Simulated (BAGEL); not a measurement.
**doublet [SiBr2]+ at 5 levels**

Wanted: a comparison of 5 runs (UHF/3-21G, ROHF/6-31G*, UHF/6-31G*, ROHF/aug-cc-pVDZ, UHF/aug-cc-pVDZ) of doublet [SiBr2]+. 

Program for the calculation: BAGEL 1.2.2.

## (1) The molecule

[SiBr2]+ has 3 atoms, charge +1, and is taken as a doublet. SMILES of the parent species: `Br[Si]Br`. The shape is that of a GFN2-xTB optimisation. That shape belongs to the parent species and isn't relaxed for this state.

Bond lengths: Si1–Br2 2.259 Å, Si1–Br3 2.260 Å. Angles: Br2–Si1–Br3 100.2°.

## (2) The energy at UHF/3-21G (density fitting with qzvpp-jkfit) (run 1)

File input.json:

```json
{ "bagel" : [

{
  "title" : "molecule",
  "basis" : "3-21g",
  "df_basis" : "qzvpp-jkfit",
  "angstrom" : "true",
  "geometry" : [
    { "atom" : "Si", "xyz" : [       0.005490,      -0.007080,      -0.966190 ] },
    { "atom" : "Br", "xyz" : [       1.730570,      -0.019010,       0.492120 ] },
    { "atom" : "Br", "xyz" : [      -1.736060,       0.026090,       0.474080 ] }
  ]
},

{ "title" : "uhf", "charge" : 1, "nopen" : 1 },

{ "title" : "print", "file" : "orbitals.molden", "orbitals" : "true" }

]}
```

Launch:

```
$ BAGEL_NUM_THREADS=1 BAGEL input.json > input.out
```

The log of the run:

```text
* using 1 threads per process

  ===============================================================
  ===============================================================

  *** Geometry ***

  { "atom" : "Si", "xyz" : [      0.010375,     -0.013379,     -1.825834 ] },
  { "atom" : "Br", "xyz" : [      3.270303,     -0.035924,      0.929972 ] },
  { "atom" : "Br", "xyz" : [     -3.280678,      0.049303,      0.895881 ] },

  Number of auxiliary basis functions:      660

  Since a DF basis is specified, we compute 2- and 3-index integrals:
    o Being stored without compression. Storage requirement is 0.017 GB

  Number of basis functions:       57
  Number of electrons      :       84

    * METHOD: MOLECULE                             0.24

  *** Open-shell HF ***

  === Nuclear Repulsion ===
   416.4878840710

      * DIIS with orbital gradients will be used.

  === UHF iteration (3-21g) ===
      0      -5407.06137993          0.02308726           0.18
      1      -5407.15378451          0.01599216           0.18
      2      -5407.18331827          0.00801403           0.17
      3      -5407.19476529          0.00073764           0.21
      4      -5407.19537687          0.00023531           0.17
      5      -5407.19544095          0.00004868           0.17
      6      -5407.19544398          0.00001724           0.17
      7      -5407.19544458          0.00000747           0.17
      8      -5407.19544478          0.00000245           0.18
      9      -5407.19544481          0.00000118           0.17
     10      -5407.19544482          0.00000065           0.17
     11      -5407.19544482          0.00000049           0.17
     12      -5407.19544482          0.00000024           0.16
     13      -5407.19544482          0.00000010           0.18
     14      -5407.19544482          0.00000005           0.18
     15      -5407.19544482          0.00000004           0.18
     16      -5407.19544482          0.00000003           0.17
     17      -5407.19544482          0.00000002           0.17
     18      -5407.19544482          0.00000001           0.17
     19      -5407.19544482          0.00000001           0.17
    * SCF iteration converged.

    * S^2 (UHF) is 0.7796

    * Permanent dipole moment:
           (   -0.011121,     0.013914,     1.898202) a.u.

    * METHOD: UHF                                  3.65

    * METHOD: PRINT                                0.00

  ===============================================================
```

It took 4.2 s on 1 thread of Intel Xeon 6975P-C (Granite Rapids), shared host; peak memory 0.13 GiB.

## (3) The energy at ROHF/6-31G(d) (density fitting with qzvpp-jkfit, spherical functions) (run 2)

File job.json:

```json
{ "bagel": [

{
  "title": "molecule",
  "basis": "6-31gs.json",
  "df_basis": "qzvpp-jkfit",
  "angstrom": true,
  "geometry": [
    { "atom": "Si", "xyz": [    0.005490,   -0.007080,   -0.966190 ] },
    { "atom": "Br", "xyz": [    1.730570,   -0.019010,    0.492120 ] },
    { "atom": "Br", "xyz": [   -1.736060,    0.026090,    0.474080 ] }
  ]
},
{ "title": "rohf", "charge": 1, "nopen": 1 },
{ "title": "print", "file": "orbitals.molden", "orbitals": true }

]}
```

The basis set 6-31G* is read from a file made from the Basis Set Exchange's data (not shown).

Launch:

```
$ BAGEL_NUM_THREADS=1 BAGEL job.json > job.out
```

The log of the run:

```text
* using 1 threads per process

  ===============================================================
  ===============================================================

  *** Geometry ***

  { "atom" : "Si", "xyz" : [      0.010375,     -0.013379,     -1.825834 ] },
  { "atom" : "Br", "xyz" : [      3.270303,     -0.035924,      0.929972 ] },
  { "atom" : "Br", "xyz" : [     -3.280678,      0.049303,      0.895881 ] },

  Number of auxiliary basis functions:      660

  Since a DF basis is specified, we compute 2- and 3-index integrals:
    o Being stored without compression. Storage requirement is 0.036 GB

  Number of basis functions:       82
  Number of electrons      :       84

    * METHOD: MOLECULE                             0.35

  *** Open-shell HF ***

  === Nuclear Repulsion ===
   416.4878840710

      * DIIS with orbital gradients will be used.

  === ROHF iteration (6-31gs.json) ===
      0      -5432.69423353          0.02172259           0.26
      1      -5432.78121270          0.01565866           0.26
      2      -5432.81535775          0.01058794           0.26
      3      -5432.83636516          0.00105258           0.29
      4      -5432.83705729          0.00056659           0.26
      5      -5432.83751754          0.00029909           0.27
      6      -5432.83772295          0.00012302           0.28
      7      -5432.83788259          0.00004783           0.26
      8      -5432.83791410          0.00002053           0.27
      9      -5432.83793061          0.00000507           0.28
     10      -5432.83793723          0.00000172           0.26
     11      -5432.83793791          0.00000072           0.27
     12      -5432.83793804          0.00000027           0.29
     13      -5432.83793801          0.00000011           0.28
     14      -5432.83793802          0.00000006           0.26
     15      -5432.83793802          0.00000003           0.30
     16      -5432.83793803          0.00000002           0.27
     17      -5432.83793804          0.00000001           0.26
    * SCF iteration converged.

    * S^2 (ROHF) is 0.7500

    * Permanent dipole moment:
           (   -0.012179,     0.013746,     1.873175) a.u.

    * METHOD: ROHF                                 5.11

    * METHOD: PRINT                                0.01

  ===============================================================
```

Wall time 5.7 s (1 thread of Intel Xeon 6975P-C (Granite Rapids), shared host); peak memory 0.18 GiB.

Run 3 isn't shown in full; the table further down has it.

## (4) The energy at ROHF/aug-cc-pVDZ (density fitting with qzvpp-jkfit) (run 4)

File calc.json:

```json
{ "bagel" : [

{
  "title" : "molecule",
  "basis" : "aug-cc-pvdz.json",
  "df_basis" : "qzvpp-jkfit",
  "angstrom" : true,
  "geometry" : [
    { "atom" : "Si", "xyz" : [    0.005490,   -0.007080,   -0.966190 ] },
    { "atom" : "Br", "xyz" : [    1.730570,   -0.019010,    0.492120 ] },
    { "atom" : "Br", "xyz" : [   -1.736060,    0.026090,    0.474080 ] }
  ]
},
{ "title" : "rohf", "charge" : 1, "nopen" : 1 },
{ "title" : "print", "file" : "orbitals.molden", "orbitals" : true }

]}
```

The basis set aug-cc-pVDZ is read from a file made from the Basis Set Exchange's data (not shown).

Launch:

```
$ BAGEL_NUM_THREADS=1 BAGEL calc.json > calc.out
```

The log of the run:

```text
* using 1 threads per process

  ===============================================================
  ===============================================================

  *** Geometry ***

  { "atom" : "Si", "xyz" : [      0.010375,     -0.013379,     -1.825834 ] },
  { "atom" : "Br", "xyz" : [      3.270303,     -0.035924,      0.929972 ] },
  { "atom" : "Br", "xyz" : [     -3.280678,      0.049303,      0.895881 ] },

  Number of auxiliary basis functions:      660

  Since a DF basis is specified, we compute 2- and 3-index integrals:
    o Being stored without compression. Storage requirement is 0.052 GB

  Number of basis functions:       99
  Number of electrons      :       84

    * METHOD: MOLECULE                             0.36

  *** Open-shell HF ***

  === Nuclear Repulsion ===
   416.4878840710

      * DIIS with orbital gradients will be used.

  === ROHF iteration (aug-cc-pvdz.json) ===
      0      -5433.24751549          0.02847675           0.34
      1      -5433.35110338          0.02117122           0.38
      2      -5433.40089283          0.01402559           0.33
      3      -5433.43514074          0.00112056           0.37
      4      -5433.43601478          0.00054280           0.33
      5      -5433.43647050          0.00027389           0.37
      6      -5433.43665580          0.00010405           0.34
      7      -5433.43678075          0.00004735           0.34
      8      -5433.43680737          0.00001491           0.39
      9      -5433.43681910          0.00000434           0.34
     10      -5433.43682377          0.00000195           0.37
     11      -5433.43682400          0.00000064           0.34
     12      -5433.43682400          0.00000022           0.33
     13      -5433.43682398          0.00000010           0.38
     14      -5433.43682400          0.00000005           0.33
     15      -5433.43682402          0.00000002           0.33
     16      -5433.43682402          0.00000001           0.43
    * SCF iteration converged.

    * S^2 (ROHF) is 0.7500

    * Permanent dipole moment:
           (   -0.011125,     0.012315,     1.677809) a.u.

    * METHOD: ROHF                                 6.33

    * METHOD: PRINT                                0.01

  ===============================================================
```

Wall time 6.9 s (1 thread of Intel Xeon 6975P-C (Granite Rapids), shared host); peak memory 0.21 GiB.

## (5) A single-point energy at UHF/aug-cc-pVDZ (density fitting with qzvpp-jkfit) (run 5)

File calc.json:

```json
{ "bagel": [

{
  "title": "molecule",
  "basis": "aug-cc-pvdz.json",
  "df_basis": "qzvpp-jkfit",
  "angstrom": "true",
  "geometry": [
    { "atom": "Si", "xyz": [    0.005490,   -0.007080,   -0.966190 ] },
    { "atom": "Br", "xyz": [    1.730570,   -0.019010,    0.492120 ] },
    { "atom": "Br", "xyz": [   -1.736060,    0.026090,    0.474080 ] }
  ]
},
{ "title": "uhf", "charge": 1, "nopen": 1 },
{ "title": "print", "file": "orbitals.molden", "orbitals": "true" }

]}
```

The basis set aug-cc-pVDZ is read from a file made from the Basis Set Exchange's data (not shown).

Launch:

```
$ BAGEL_NUM_THREADS=1 BAGEL calc.json > calc.out
```

The log of the run:

```text
* using 1 threads per process

  ===============================================================
  ===============================================================

  *** Geometry ***

  { "atom" : "Si", "xyz" : [      0.010375,     -0.013379,     -1.825834 ] },
  { "atom" : "Br", "xyz" : [      3.270303,     -0.035924,      0.929972 ] },
  { "atom" : "Br", "xyz" : [     -3.280678,      0.049303,      0.895881 ] },

  Number of auxiliary basis functions:      660

  Since a DF basis is specified, we compute 2- and 3-index integrals:
    o Being stored without compression. Storage requirement is 0.052 GB

  Number of basis functions:       99
  Number of electrons      :       84

    * METHOD: MOLECULE                             0.36

  *** Open-shell HF ***

  === Nuclear Repulsion ===
   416.4878840710

      * DIIS with orbital gradients will be used.

  === UHF iteration (aug-cc-pvdz.json) ===
      0      -5433.24751549          0.02847675           0.34
      1      -5433.35929503          0.02075665           0.33
      2      -5433.41032458          0.01337732           0.33
      3      -5433.44039848          0.00098195           0.33
      4      -5433.44161136          0.00034825           0.33
      5      -5433.44178957          0.00010921           0.33
      6      -5433.44181309          0.00002744           0.32
      7      -5433.44181516          0.00001012           0.38
      8      -5433.44181582          0.00000559           0.38
      9      -5433.44181612          0.00000385           0.34
     10      -5433.44181622          0.00000249           0.33
     11      -5433.44181627          0.00000141           0.33
     12      -5433.44181627          0.00000038           0.33
     13      -5433.44181627          0.00000014           0.41
     14      -5433.44181628          0.00000008           0.33
     15      -5433.44181628          0.00000004           0.33
     16      -5433.44181628          0.00000002           0.34
     17      -5433.44181628          0.00000002           0.33
     18      -5433.44181628          0.00000001           0.33
     19      -5433.44181628          0.00000000           0.43
    * SCF iteration converged.

    * S^2 (UHF) is 0.7827

    * Permanent dipole moment:
           (   -0.010287,     0.011819,     1.610859) a.u.

    * METHOD: UHF                                  7.19

    * METHOD: PRINT                                0.01

  ===============================================================
```

It took 7.8 s on 1 thread of Intel Xeon 6975P-C (Granite Rapids), shared host; peak memory 0.21 GiB.

## (6) The series

| run | level | energy (Eh) | ⟨S²⟩ | wall time |
| --- | --- | --- | --- | --- |
| 1 | UHF/3-21G (density fitting with qzvpp-jkfit) | -5407.195445 | 0.780 | 4.2 s |
| 2 | ROHF/6-31G* (density fitting with qzvpp-jkfit, spherical functions) | -5432.837938 | 0.750 | 5.7 s |
| 3 | UHF/6-31G* (density fitting with qzvpp-jkfit, spherical functions) | -5432.842920 | 0.782 | 6 s |
| 4 | ROHF/aug-cc-pVDZ (density fitting with qzvpp-jkfit) | -5433.436824 | 0.750 | 6.9 s |
| 5 | UHF/aug-cc-pVDZ (density fitting with qzvpp-jkfit) | -5433.441816 | 0.783 | 7.8 s |

## (7) What came out

| quantity | value |
| --- | --- |
| run 5: total energy | -5433.44182 Eh |
| run 5: ⟨S²⟩ | 0.783 |

What this shows: Over the runs the total energy spans 714.200 eV. All runs together took 31 s, the longest 7.8 s.
